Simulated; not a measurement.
# FH4NSi2: energies of removing a hydrogen, by script

The task is energies of removing a hydrogen, for FH4NSi2. SMILES: F[SiH]1N[SiH2]1.

Computed with an electronic-structure code through its Python package. Level of theory: CAM-B3LYP/def2-SVPD.

### 1 Starting point

Bond lengths: F1–Si2 1.547 Å, Si2–N3 1.642 Å, Si2–Si4 2.256 Å, N3–Si4 1.600 Å, Si2–H5 1.495 Å, N3–H6 1.022 Å, Si4–H7 1.457 Å, Si4–H8 1.499 Å. Angles (14 of 15 angles, heavy atoms first): F1–Si2–N3 103.2°, F1–Si2–Si4 117.3°, N3–Si2–Si4 45.1°, Si2–N3–Si4 88.2°, Si2–Si4–N3 46.7°, F1–Si2–H5 115.5°, N3–Si2–H5 106.3°, Si4–Si2–H5 124.3°, Si2–N3–H6 109.6°, Si4–N3–H6 114.7°, Si2–Si4–H7 122.9°, Si2–Si4–H8 119.4°, N3–Si4–H7 112.2°, N3–Si4–H8 105.0°.

fh4nsi2.xyz, read by the script:

```xyz
8

F    -1.08520    1.91580    0.10650
Si   -0.21330    0.94560   -0.72510
N     0.60840    0.10540    0.42130
Si   -0.15440   -1.21220   -0.07040
H     0.81870    1.59070   -1.59340
H     0.33560    0.43580    1.34950
H     0.75610   -2.19020   -0.65160
H    -0.97380   -1.64790    1.10740
```

### 2 Script

bde_fh4nsi2.py reads:

```python
'''Cost of removing each kind of hydrogen from FH4NSi2, fragments frozen.'''

import dft as az


def total_energy(molecule, charge=0, unpaired=0):
    calc = (
        molecule.calculation()
        .basis(gaussian='def2-SVPD')  # atom-centred Gaussian functions
        .functional('CAM-B3LYP')  # exchange and correlation
    )
    if charge:
        calc = calc.charge(charge)
    if unpaired:
        calc = calc.spin('collinear', total=unpaired)
    return calc.run().report['free_energy_ev']

def without(molecule, index):
    rest = az.Crystal.molecule()
    for i, site in enumerate(molecule.cartesian_sites):
        if i != index:
            rest = rest.atom(site.symbol, site.position_ang)
    return rest

fh4nsi2 = az.Crystal.molecule_from_extxyz('fh4nsi2.xyz')

whole = total_energy(fh4nsi2, 0)
hydrogen = total_energy(az.Crystal.molecule().atom('H', (0, 0, 0)), 0, 1)
print(f'E(molecule) = {whole:.5f} eV, E(H) = {hydrogen:.5f} eV')
for index in [4, 5, 7]:
    radical = total_energy(without(fh4nsi2, index), 0, 1)
    print(f'H{index}: homolysis {23.060548 * (radical + hydrogen - whole):.1f} kcal/mol')
```

### 3 Running it

The run is started by

```console
> python bde_fh4nsi2.py
```

Output:

```text
E(molecule) = -20017.87995 eV, E(H) = -13.54842 eV
H4: homolysis 76.0 kcal/mol
H5: homolysis 96.3 kcal/mol
H7: homolysis 88.3 kcal/mol
```

It took 16 s on 1 thread of AMD EPYC 9R45 (Zen 5), shared host; peak memory 0.44 GiB.

### 4 What the script built

Run 5 starts from these 7 atoms:

```xyz
7

F    -1.085    1.916    0.106
Si   -0.213    0.946   -0.725
N     0.608    0.105    0.421
Si   -0.154   -1.212   -0.070
H     0.819    1.591   -1.593
H     0.336    0.436    1.349
H     0.756   -2.190   -0.652
```

Lines on the test bed's own set-up are left out of the output.

### 5 The engine's runs

The 5 runs, in the order started:

```tsv
run	system	unpaired or total moment	energy (eV)	<S²>	SCF cycles	CPU time (s)
1	FH4NSi2	not set	-20017.8800	0.00	15	2
2	H	1	-13.5484	0.75	8	0.05
3	FH3NSi2	1	-20001.0378	0.77	21	3.8
4	FH3NSi2	1	-20000.1571	0.76	28	4.9
5	FH3NSi2	1	-20000.5042	0.75	30	5.1
```

Totals carry meaning only in balanced differences at one level of theory.

### 6 What came out

| quantity | value |
| --- | --- |
| weakest bond to hydrogen among those tried (homolysis) | H4 (counted from 0), 76.0 kcal/mol |
| runs compared | 5 |

What this shows: Atoms are numbered as in the script, from 0. The fragments aren't relaxed and zero-point energy is left out, so these aren't bond dissociation enthalpies. All 5 runs converged (8 to 30 cycles). The geometry is a force-field or estimated start, not a minimum of this method, and the basis set is short of its limit. All parts are taken at fixed geometry, without zero-point energy.
